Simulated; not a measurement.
# Ti4H: a trial structure relaxed

Aim: relax a trial structure of Ti4H and see where it ends.

Computed with an electronic-structure code (DFT PBE, scalar-relativistic, plane waves, PAW, unless a step's input says otherwise).

**1. The starting structure**

Symmetry: Pm-3m, No. 221, cubic system. Conventional cell: a = 3.926 Å, b = 3.926 Å, c = 3.926 Å, α = 90.00°, β = 90.00°, γ = 90.00°. Around Ti (site symmetry m-3m) lie 6 Ti at 1.96 Å. Ti (site symmetry 4/mmm) has 10 Ti at 1.96 to 2.78 Å and 4 H at 2.78 Å as nearest neighbours. H (site symmetry m-3m) has 12 Ti at 2.78 Å as nearest neighbours.

Coordinates:

```xyz
5
Lattice="3.9258 0.0000 0.0000 0.0000 3.9258 0.0000 0.0000 0.0000 3.9258" Properties=species:S:1:pos:R:3 pbc="T T T"
Ti    1.9629    1.9629    1.9629
Ti    0.0000    1.9629    1.9629
Ti    1.9629    0.0000    1.9629
Ti    1.9629    1.9629    0.0000
H     0.0000    0.0000    0.0000
```

A structure generator made this guess: species swapped into a database cell of Mn4N (Pm-3m, No. 221). Lengths come from tabulated atomic sizes and are only a guess.

**2. The guess as it stands, on a coarse mesh**

Contents of input.yaml:

```yaml
crystal:
  lattice:
    - [3.92583767, 0.0, 0.0]
    - [0.0, 3.92583767, 0.0]
    - [0.0, 0.0, 3.92583767]
  atoms:
    - { symbol: Ti, position: [0.5, 0.5, 0.5] }
    - { symbol: Ti, position: [0.0, 0.5, 0.5] }
    - { symbol: Ti, position: [0.5, 0.0, 0.5] }
    - { symbol: Ti, position: [0.5, 0.5, 0.0] }
    - { symbol: H, position: [0.0, 0.0, 0.0] }
basis:
  ecutwfc: 420
kpoints:
  mp_grid: { grid: [4, 4, 4] }
hamiltonian:
  xc: pbe
scf:
  occupations: { method: gaussian, width: 0.1 }
  lower_state_search: "off"
output:
  forces: true
  stress: true
  eigenvalues: true
```

On the command line:

```console
$ dft run input.yaml --threads 1 --pin off --max-ram 2560MiB --backend cpu --events-out ev --progress --plain --runs-dir out
```

The log of the run (excerpt; [...] marks lines left out):

```text
[...]
SCF converged after 8 iterations
Free energy (F): -10001.820277 eV
[...]
E sigma→0 (E₀):  -10001.803887 eV
Entropy (-TS):   -0.032781 eV (-6.556 meV/atom)
Fermi energy:    15.480186 eV
[...]
--- Forces (eV/Å), atoms counted from 1 ---
  atom   1  Ti     0.00000000    -0.00000000     0.00000000
  atom   2  Ti     0.00000000     0.00000000     0.00000000
  atom   3  Ti     0.00000000    -0.00000000     0.00000000
  atom   4  Ti     0.00000000     0.00000000     0.00000000
  atom   5  H      0.00000000     0.00000000     0.00000000
[...]
--- Stress (GPa, compression-positive) ---
       57.796064       0.000000       0.000000
        0.000000      57.796064       0.000000
        0.000000       0.000000      57.796064
  P = ⅓ Tr σ = 57.7961 GPa (577.961 kbar)
--- Band table (eV; the first three rows and the last of 10) ---
[...]
```

It took 3.6 s on 1 thread of Intel Xeon at 2.70GHz, shared host; peak memory 0.33 GiB.

Read-out: pressure 57.8 GPa, largest force 0.00 eV/Å, gap on this mesh none (metal). A guess like this is first relaxed loosely on the coarse mesh.

**3. A loose first relaxation**

Edit input.yaml of step 2 so:

```diff
@@ -24 +24,6 @@
   eigenvalues: true
+relax:
+  adjacent_minimum: "off"
+  f_tol: 0.04
+  max_steps: 70
+  cell: { stress_tol: 0.4 }
```

On the command line:

```console
$ dft run input.yaml --threads 1 --pin off --max-ram 2560MiB --backend cpu --events-out ev --progress --plain --runs-dir out
```

The log of the run:

```text
Warning: RAYON_NUM_THREADS=1 ignored (pool sized by the plan → 1); use --threads N
Engine: dft, x86_64-unknown-linux-gnu
Pseudopotentials: kind: paw
Pseudopotential: Ti, paw, valence charge 12, recommended cutoff 420 eV (normal), Ti.paw
Pseudopotential: H, paw, valence charge 1, recommended cutoff 420 eV (normal), H.paw
Functional definition: PBE
  parameter kappa = 0.804
  parameter beta = 0.06672455060314922
  exchange = pbe_x(kappa = kappa, mu = beta*pi^2/3)
  correlation = pbe_c(beta = beta)
Crystal: 5 atoms, lattice volume = 60.506 Å³
Basis set: ecut = 420 eV, 1213 PW (Γ), exchange–correlation on 54×54×54 points (8 copies of the dense FFT grid, shifted against one another)
Bands: 30, of which v1, the nominal top of the filled ones, is band 25 counted from 1 (24 counted from 0)
Symmetry: 48 space group operations
Space group: Pm-3m (ITA 221), of the structure as read, at distance tolerance 3.9e-5 Å
k-points: 10 of 64
Non-local potential: Ti, projectors of the file, l = 0: 3, l = 1: 2, l = 2: 3, l = 3: 1
Non-local potential: H, projectors of the file, l = 0: 2, l = 1: 1
PAW form: soft (Blöchl's): semilocal exchange-correlation on the pseudo side does not see the compensation charge
PAW one-centre angular grid: Ti, 590 points (default); XC on 64 Gauss nodes
PAW one-centre angular grid: H, 110 points (default); XC on 64 Gauss nodes
Initial density: superposition of atomic densities (neutral atoms: chi_scale 0, normalization atom), corrected by the library's trained network
Initial wavefunctions: pseudopotential atomic-orbital guess
Functional: x = pbe(κ = 0.804, μ = 0.2195149727645171), c = pbe(β = 0.06672455060314922)
SCF iter   1: F=—  HF=-10001.875917 eV  |F-HF|=—  |Δ(HF+E_count)|=         —  Δρ=2.74e-2  dr2=2.11e-1  ethr=1.77e-3  ⟨swp⟩=4.9  Hψ=1081  notcnv=0
preconditioner: auto → Kerker (q_TF=auto, 2.634 Å⁻¹)  [metal: Δε(μ)=0.066 eV  Ē_g=3.711 eV  σ=0.100 eV  W_gap=0.35  n_scr=18 (ndim 8)  ℏωp=19.7 eV  f_vac=0.000  D(μ)=7.19/eV (n_scr^D=92)]
SCF iter   2: F=—  HF=-10001.829618 eV  |F-HF|=—  |Δ(HF+E_count)|=   4.63e-2  Δρ=1.45e-2  dr2=5.73e-2  ethr=4.31e-4  ⟨swp⟩=2.0  Hψ=446  notcnv=0  defer=3
SCF iter   3: F=—  HF=-10001.820116 eV  |F-HF|=—  |Δ(HF+E_count)|=   9.50e-3  Δρ=2.52e-3  dr2=2.94e-3  ethr=1.17e-4  ⟨swp⟩=2.0  Hψ=416  notcnv=0  defer=3
SCF iter   4: F=—  HF=-10001.820011 eV  |F-HF|=—  |Δ(HF+E_count)|=   1.05e-4  Δρ=6.87e-4  dr2=3.21e-4  ethr=6.00e-6  ⟨swp⟩=2.1  Hψ=373  notcnv=0  defer=3
SCF iter   5: F=—  HF=-10001.820000 eV  |F-HF|=—  |Δ(HF+E_count)|=   1.07e-5  Δρ=2.68e-4  dr2=3.93e-5  ethr=6.55e-7  ⟨swp⟩=2.0  Hψ=375  notcnv=0  defer=3
SCF iter   6: F=—  HF=-10001.820277 eV  |F-HF|=—  |Δ(HF+E_count)|=   2.77e-4  Δρ=8.35e-5  dr2=3.72e-6  ethr=8.03e-8  ⟨swp⟩=2.2  Hψ=421  notcnv=0  defer=3
SCF iter   7: F=—  HF=-10001.820277 eV  |F-HF|=—  |Δ(HF+E_count)|=   1.47e-7  Δρ=1.59e-5  dr2=1.23e-7  ethr=7.60e-9  ⟨swp⟩=2.0  Hψ=378  notcnv=0  defer=3
SCF iter   8: F=-10001.820277 eV  HF=-10001.820277 eV  |F-HF|=1.22e-8  |Δ(HF+E_count)|=   8.41e-9  Δρ=5.93e-6  dr2=2.03e-8  ethr=2.04e-10  ⟨swp⟩=7.0  Hψ=1066  notcnv=0
SCF 1 converged in 8 iterations: F = -10001.820277 eV  dr2 = 2.03e-8
relax step   1: F+E_penalty+E_count = -10001.82027711 eV  Δ(F+E_penalty+E_count) = +0.000e0 eV  max|allowed force component| = 1.364e-28 eV/Å  Δτ_max = 0.0000 Å  P = +57.796 GPa  Ω = 60.506 Å³  (8 SCF iters, dr2 threshold 1.00e-7 eV, accepted)
Crystal: 5 atoms, lattice volume = 69.793 Å³
Basis set: ecut = 420 eV, 1357 PW (Γ), exchange–correlation on 54×54×54 points (8 copies of the dense FFT grid, shifted against one another)
Initial density: handed on by an earlier stage of this run
Initial wavefunctions: those handed on with the density
SCF iter   1: F=—  HF=-10005.034094 eV  |F-HF|=—  |Δ(HF+E_count)|=         —  Δρ=5.24e-2  dr2=4.28e0  ethr=3.10e-3  ⟨swp⟩=8.0  Hψ=1268  notcnv=0
preconditioner: auto → Kerker (q_TF=auto, 2.572 Å⁻¹)  [metal: Δε(μ)=0.053 eV  Ē_g=3.078 eV  σ=0.100 eV  W_gap=0.29  n_scr=18 (ndim 8)  ℏωp=18.3 eV  f_vac=0.000  D(μ)=9.27/eV (n_scr^D=146)]
SCF iter   2: F=—  HF=-10004.581046 eV  |F-HF|=—  |Δ(HF+E_count)|=   4.53e-1  Δρ=2.26e-2  dr2=9.35e-1  ethr=3.10e-3  ⟨swp⟩=2.0  Hψ=487  notcnv=0  defer=3
SCF iter   3: F=—  HF=-10004.440412 eV  |F-HF|=—  |Δ(HF+E_count)|=   1.41e-1  Δρ=6.51e-3  dr2=5.50e-2  ethr=1.91e-3  ⟨swp⟩=2.1  Hψ=420  notcnv=0  defer=3
SCF iter   4: F=—  HF=-10004.429594 eV  |F-HF|=—  |Δ(HF+E_count)|=   1.08e-2  Δρ=1.48e-3  dr2=2.71e-3  ethr=1.12e-4  ⟨swp⟩=2.0  Hψ=420  notcnv=0  defer=4
SCF iter   5: F=—  HF=-10004.429481 eV  |F-HF|=—  |Δ(HF+E_count)|=   1.13e-4  Δρ=7.08e-4  dr2=2.88e-4  ethr=5.54e-6  ⟨swp⟩=2.0  Hψ=375  notcnv=0  defer=4
SCF iter   6: F=—  HF=-10004.429099 eV  |F-HF|=—  |Δ(HF+E_count)|=   3.82e-4  Δρ=2.16e-4  dr2=2.95e-5  ethr=5.87e-7  ⟨swp⟩=2.6  Hψ=526  notcnv=0  defer=4
SCF iter   7: F=—  HF=-10004.429099 eV  |F-HF|=—  |Δ(HF+E_count)|=   3.84e-7  Δρ=5.03e-5  dr2=2.14e-6  ethr=6.03e-8  ⟨swp⟩=2.0  Hψ=367  notcnv=0  defer=4
SCF iter   8: F=-10004.429099 eV  HF=-10004.429099 eV  |F-HF|=2.04e-8  |Δ(HF+E_count)|=   1.70e-8  Δρ=6.21e-6  dr2=3.44e-8  ethr=1.02e-9  ⟨swp⟩=7.6  Hψ=1450  notcnv=0
SCF 2 converged in 8 iterations: F = -10004.429099 eV  dr2 = 3.44e-8
relax step   2: F+E_penalty+E_count = -10004.42909894 eV  Δ(F+E_penalty+E_count) = -2.609e0 eV  max|allowed force component| = 9.282e-30 eV/Å  Δτ_max = 0.0000 Å  P = +35.196 GPa  Ω = 69.793 Å³  energy of the carried Pulay correction = -9.539e-3 eV  (8 SCF iters, dr2 threshold 5.00e-7 eV, accepted)
Crystal: 5 atoms, lattice volume = 79.985 Å³
Basis set: ecut = 420 eV, 1551 PW (Γ), exchange–correlation on 54×54×54 points (8 copies of the dense FFT grid, shifted against one another)
SCF iter   1: F=—  HF=-10006.584630 eV  |F-HF|=—  |Δ(HF+E_count)|=         —  Δρ=5.17e-2  dr2=4.85e0  ethr=3.10e-3  ⟨swp⟩=8.3  Hψ=1300  notcnv=0
preconditioner: auto → Kerker (q_TF=auto, 2.514 Å⁻¹)  [metal: Δε(μ)=0.027 eV  Ē_g=2.637 eV  σ=0.100 eV  W_gap=0.15  n_scr=18 (ndim 8)  ℏωp=17.1 eV  f_vac=0.000  D(μ)=13.55/eV (n_scr^D=250)]
SCF iter   2: F=—  HF=-10006.169470 eV  |F-HF|=—  |Δ(HF+E_count)|=   4.15e-1  Δρ=2.09e-2  dr2=9.00e-1  ethr=3.10e-3  ⟨swp⟩=2.0  Hψ=461  notcnv=0  defer=2
SCF iter   3: F=—  HF=-10006.047205 eV  |F-HF|=—  |Δ(HF+E_count)|=   1.22e-1  Δρ=6.04e-3  dr2=8.51e-2  ethr=1.84e-3  ⟨swp⟩=2.2  Hψ=419  notcnv=0  defer=2
SCF iter   4: F=—  HF=-10006.032351 eV  |F-HF|=—  |Δ(HF+E_count)|=   1.49e-2  Δρ=1.77e-3  dr2=3.93e-3  ethr=1.74e-4  ⟨swp⟩=2.0  Hψ=457  notcnv=0  defer=3
SCF iter   5: F=—  HF=-10006.032149 eV  |F-HF|=—  |Δ(HF+E_count)|=   2.02e-4  Δρ=7.39e-4  dr2=4.66e-4  ethr=8.03e-6  ⟨swp⟩=2.0  Hψ=368  notcnv=0  defer=3
SCF iter   6: F=—  HF=-10006.031546 eV  |F-HF|=—  |Δ(HF+E_count)|=   6.03e-4  Δρ=2.68e-4  dr2=5.16e-5  ethr=9.51e-7  ⟨swp⟩=2.0  Hψ=376  notcnv=0  defer=3
SCF iter   7: F=—  HF=-10006.031548 eV  |F-HF|=—  |Δ(HF+E_count)|=   1.53e-6  Δρ=4.39e-5  dr2=1.00e-6  ethr=1.05e-7  ⟨swp⟩=2.1  Hψ=396  notcnv=0  defer=3
SCF iter   8: F=-10006.031548 eV  HF=-10006.031548 eV  |F-HF|=1.95e-7  |Δ(HF+E_count)|=   3.69e-7  Δρ=1.65e-5  dr2=2.65e-7  ethr=1.02e-9  ⟨swp⟩=7.5  Hψ=1427  notcnv=0
SCF 3 converged in 8 iterations: F = -10006.031548 eV  dr2 = 2.65e-7
relax step   3: F+E_penalty+E_count = -10006.03154782 eV  Δ(F+E_penalty+E_count) = -1.602e0 eV  max|allowed force component| = 3.704e-29 eV/Å  Δτ_max = 0.0000 Å  P = +16.611 GPa  Ω = 79.985 Å³  energy of the carried Pulay correction = -1.857e-2 eV  (8 SCF iters, dr2 threshold 5.00e-7 eV, accepted)
[... 13 lines left out ...]
relax step   4: F+E_penalty+E_count = -10006.64771944 eV  Δ(F+E_penalty+E_count) = -6.162e-1 eV  max|allowed force component| = 1.162e-29 eV/Å  Δτ_max = 0.0000 Å  P = +1.728 GPa  Ω = 91.308 Å³  energy of the carried Pulay correction = -2.721e-2 eV  (9 SCF iters, dr2 threshold 5.00e-7 eV, accepted)
[... 11 lines left out ...]
relax step   5: F+E_penalty+E_count = -10006.65480465 eV  Δ(F+E_penalty+E_count) = -7.085e-3 eV  max|allowed force component| = 4.996e-30 eV/Å  Δτ_max = 0.0000 Å  P = -0.006 GPa  Ω = 92.833 Å³  energy of the carried Pulay correction = -2.828e-2 eV  (6 SCF iters, dr2 threshold 5.00e-7 eV, accepted)
[... 12 lines left out ...]
relax step   6: F+E_penalty+E_count = -10006.89224953 eV  Δ(F+E_penalty+E_count) = -2.374e-1 eV  max|allowed force component| = 2.099e-29 eV/Å  Δτ_max = 0.0000 Å  P = +4.222 GPa  Ω = 92.833 Å³  stress off target by 4.22e0 GPa  SCF on the basis re-selected at this cell (its energy is not comparable with the rows above)  (7 SCF iters)
[... 13 lines left out ...]
relax step   7: F+E_penalty+E_count = -10006.95978186 eV  Δ(F+E_penalty+E_count) = -6.753e-2 eV  max|allowed force component| = 1.743e-29 eV/Å  Δτ_max = 0.0000 Å  P = +1.618 GPa  Ω = 96.657 Å³  energy of the carried Pulay correction = -1.188e-3 eV  (7 SCF iters, dr2 threshold 5.00e-7 eV, accepted)
[... 12 lines left out ...]
relax step   8: F+E_penalty+E_count = -10006.97243384 eV  Δ(F+E_penalty+E_count) = -1.265e-2 eV  max|allowed force component| = 9.908e-30 eV/Å  Δτ_max = 0.0000 Å  P = +0.104 GPa  Ω = 99.268 Å³  energy of the carried Pulay correction = -2.302e-3 eV  (7 SCF iters, dr2 threshold 5.00e-7 eV, accepted)
iter 1 solved again at ethr=2.75e-7 eV; its pass at ethr=3.10e-3 eV (dr2=1.35e-4 eV) is discarded
SCF iter   1: F=—  HF=-10006.973455 eV  |F-HF|=—  |Δ(HF+E_count)|=         —  Δρ=2.79e-4  dr2=2.72e-6  ethr=2.75e-7  ⟨swp⟩=3.1  Hψ=1928  notcnv=0
preconditioner: auto → Kerker (q_TF=auto, 2.425 Å⁻¹)  [metal: Δε(μ)=0.075 eV  Ē_g=2.213 eV  σ=0.100 eV  W_gap=0.40  n_scr=26 (ndim 8)  ℏωp=15.4 eV  f_vac=0.000  D(μ)=7.73/eV (n_scr^D=80)]
SCF iter   2: F=—  HF=-10006.973826 eV  |F-HF|=—  |Δ(HF+E_count)|=   3.71e-4  Δρ=1.42e-4  dr2=7.08e-7  ethr=5.55e-9  ⟨swp⟩=2.0  Hψ=377  notcnv=0
SCF iter   3: F=—  HF=-10006.973955 eV  |F-HF|=—  |Δ(HF+E_count)|=   1.29e-4  Δρ=3.68e-6  dr2=4.00e-9  ethr=1.45e-9  ⟨swp⟩=2.0  Hψ=378  notcnv=0
iter 4 did not close the SCF: its close was put off for the readings that it lacked (scf_convergence_deferred on its scf_iter line)
SCF iter   4: F=-10006.973955 eV  HF=-10006.973955 eV  |F-HF|=6.62e-10  |Δ(HF+E_count)|=   4.17e-8  Δρ=1.10e-6  dr2=1.09e-9  ethr=8.17e-12  ⟨swp⟩=2.4  Hψ=512  notcnv=0
iter 5 did not close the SCF: its close was put off for the readings that it lacked (scf_convergence_deferred on its scf_iter line)
SCF iter   5: F=-10006.973955 eV  HF=-10006.973955 eV  |F-HF|=1.86e-10  |Δ(HF+E_count)|=   1.14e-9  Δρ=5.40e-7  dr2=4.10e-10  ethr=2.23e-12  ⟨swp⟩=2.0  Hψ=378  notcnv=0
SCF iter   6: F=-10006.973955 eV  HF=-10006.973955 eV  |F-HF|=9.09e-12  |Δ(HF+E_count)|=  3.64e-11  Δρ=1.76e-7  dr2=4.81e-11  ethr=1.00e-12  ⟨swp⟩=1.9  Hψ=777  notcnv=0
SCF 9 converged in 6 iterations: F = -10006.973955 eV  dr2 = 4.81e-11
relax step   9: F+E_penalty+E_count = -10006.97395463 eV  Δ(F+E_penalty+E_count) = -1.521e-3 eV  max|allowed force component| = 1.334e-29 eV/Å  Δτ_max = 0.0000 Å  P = +0.070 GPa  Ω = 99.268 Å³  stress off target by 7.00e-2 GPa  SCF on the basis re-selected at this cell (its energy is not comparable with the rows above)  (6 SCF iters)
basis re-selected at this cell: Δ(F+E_penalty+E_count) = -1.521e-3 eV, ΔP = -0.033 GPa vs the last step (what re-selecting the basis moved, of the pressure what is left beyond the Pulay correction that the steps carried, after the strain that the cell walked since its last selection, with what the two solves' SCF thresholds leave and, on support functions, any second-order correction that the steps lacked; it is no measure of the basis error at this ecutwfc). This SCF's stress stands 7.00e-2 GPa from its target on what of the cell is left free (relax.cell.stress_tol is 4.00e-1 GPa) and its largest allowed force component is 1.33e-29 eV/Å (relax.f_tol is 4.00e-2 eV/Å): within both
SCF converged after 6 iterations
Free energy (F): -10006.973955 eV
Harris-Foulkes:  -10006.973955 eV  (|F-HF|=9.09e-12)
Internal energy: -10006.935289 eV  (E = F + TS)
E sigma→0 (E₀):  -10006.954622 eV
Entropy (-TS):   -0.038665 eV (-7.733 meV/atom)
Fermi energy:    8.400316 eV
--- Per-component energies (eV) ---
  E_band       = -855.061727
  E_kinetic    = 1109.423095
  E_local      = -5213.259378  (includes V_loc(G=0)·N_el)
  E_nonlocal   = 45.387403
  E_hartree    = 2197.006218
  E_xc         = -394.912893
  E_vxc        = -494.255846  (∫ρ·V_xc dr)
  E_paw        = -4198.284228  (= ΣΔE_a)
  E_vpaw       = -696.369447  (= ΣTr[D̂ρ^β])
  E_aug_tail   = -0.000335  (compensation charges beyond the density's cutoff)
  E_ewald      = -3552.295169
  E_smearing   = -0.038665  (= −TS)
  E_closure    = -0.000000  (closes the sum)
  Σ components = -10006.973955   (vs F -10006.973955, Δ=0.00e0)
--- Forces (eV/Å), atoms counted from 1 ---
  atom   1  Ti     0.00000000    -0.00000000    -0.00000000
  atom   2  Ti    -0.00000000     0.00000000     0.00000000
  atom   3  Ti     0.00000000    -0.00000000    -0.00000000
  atom   4  Ti     0.00000000    -0.00000000     0.00000000
  atom   5  H      0.00000000     0.00000000     0.00000000
  max |Σ_I F_I| component: 1.75e-29 eV/Å
--- Stress (GPa, compression-positive) ---
        0.070026      -0.000000      -0.000000
       -0.000000       0.070026      -0.000000
       -0.000000      -0.000000       0.070026
  P = ⅓ Tr σ = 0.0700 GPa (0.700 kbar)
--- Band table (eV; the first three rows and the last of 10) ---
  k-point 0: bands = ["-48.6713", "-48.5733", "-48.5733", "-46.6054", "-25.3365", "-25.3365", "-25.3365", "-24.9704", "-24.9704", "-24.9704", "-24.9225", "-24.9225", "-24.9225", "-22.5164", "-22.5164", "-22.5164", "3.1697", "6.0203", "6.0203", "6.0203", "6.6911", "6.8693", "6.8693", "7.9031", "7.9031", "9.6680", "9.6680", "9.6680", "9.8542", "10.4931"]
  k-point 1: bands = ["-48.6568", "-48.5782", "-48.5733", "-46.6202", "-25.3196", "-25.3196", "-25.1420", "-24.9746", "-24.9746", "-24.9711", "-24.9341", "-24.9341", "-24.8798", "-22.8046", "-22.5199", "-22.5199", "3.6291", "6.0809", "6.2769", "6.3311", "6.3311", "6.9757", "7.4915", "7.8679", "8.1356", "9.2257", "9.2257", "9.3200", "9.5430", "9.7729"]
  k-point 2: bands = ["-48.6396", "-48.5856", "-48.5733", "-46.6350", "-25.3010", "-25.3010", "-25.0198", "-24.9825", "-24.9825", "-24.9719", "-24.9437", "-24.9437", "-24.6839", "-23.1729", "-22.5234", "-22.5234", "4.6573", "5.0833", "6.1454", "6.7779", "6.7779", "7.0643", "7.7374", "8.5501", "8.5823", "8.5823", "8.6103", "9.4152", "9.4305", "9.5664"]
  k-point 9: bands = ["-48.5856", "-48.5856", "-48.5856", "-46.6971", "-25.0449", "-25.0449", "-25.0449", "-24.9222", "-24.9222", "-24.9222", "-24.7493", "-24.6506", "-24.6506", "-23.2062", "-23.2062", "-23.2062", "5.4404", "6.9222", "6.9222", "6.9222", "7.9198", "7.9198", "7.9198", "8.7622", "8.7622", "8.7622", "9.2073", "9.6885", "9.7930", "9.7930"]
--- Relaxed structure (7 steps of the walk, 7 accepted, 2 SCFs on fresh bases) ---
  F+E_penalty+E_count = -10006.97395463 eV   max|allowed force component| = 1.334e-29 eV/Å   (the final SCF, on the basis selected at the relaxed cell)
  cell:  # Å, volume = 99.2676 Å³
    - [4.630229819614658, 5.39260384428426e-33, 3.338278570271209e-33]
    - [3.851859888774472e-33, 4.630229819614658, 2.5679065925163143e-34]
    - [5.135813185032628e-34, 7.703719777548943e-34, 4.630229819614658]
  atoms:
    - { symbol: Ti, position: [0.5, 0.5, 0.5] }
    - { symbol: Ti, position: [4.578728836607778e-35, 0.5, 0.5] }
    - { symbol: Ti, position: [0.5, 1.4145001584640074e-34, 0.5] }
    - { symbol: Ti, position: [0.5, 0.5, 1.7660811227055872e-34] }
    - { symbol: H, position: [-1.5044394748846198e-34, -1.2427978270894535e-34, -8.5033535537599e-35] }
```

Wall time 27 s (1 thread of Intel Xeon at 2.70GHz, shared host); peak memory 0.38 GiB.

The steps of the relaxation:

```
step  E - E(step 1) (eV/cell)  largest force component (eV/Å)  pressure (GPa)  volume (Å³)
   1                   0.0000                          0.0000           57.80        60.51
   2                  -2.6088                          0.0000           35.20        69.79
   3                  -4.2113                          0.0000           16.61        79.99
   4                  -4.8274                          0.0000            1.73        91.31
   5                  -4.8345                          0.0000           -0.01        92.83
   6                  -5.0720                          0.0000            4.22        92.83
   7                  -5.1395                          0.0000            1.62        96.66
   8                  -5.1522                          0.0000            0.10        99.27
   9                  -5.1537                          0.0000            0.07        99.27
```

Step 1 is the start. Steps 6, 9 each repeat the geometry before them on a plane-wave basis chosen anew, so the energy can jump there without any move.

|  | before | after | change |
| --- | --- | --- | --- |
| a (Å) | 3.926 | 4.630 | +17.9 % |
| b (Å) | 3.926 | 4.630 | +17.9 % |
| c (Å) | 3.926 | 4.630 | +17.9 % |
| volume (Å³/atom) | 12.10 | 19.85 | +64.1 % |
| shortest distance (Å) | 1.963 | 2.315 | +17.9 % |
| space group (0.01 Å) | Pm-3m | Pm-3m | same |

Forces and stress were held to the start's 48 operations: a distortion of lower symmetry was not tested.

(Continued in part 2 of 2.)
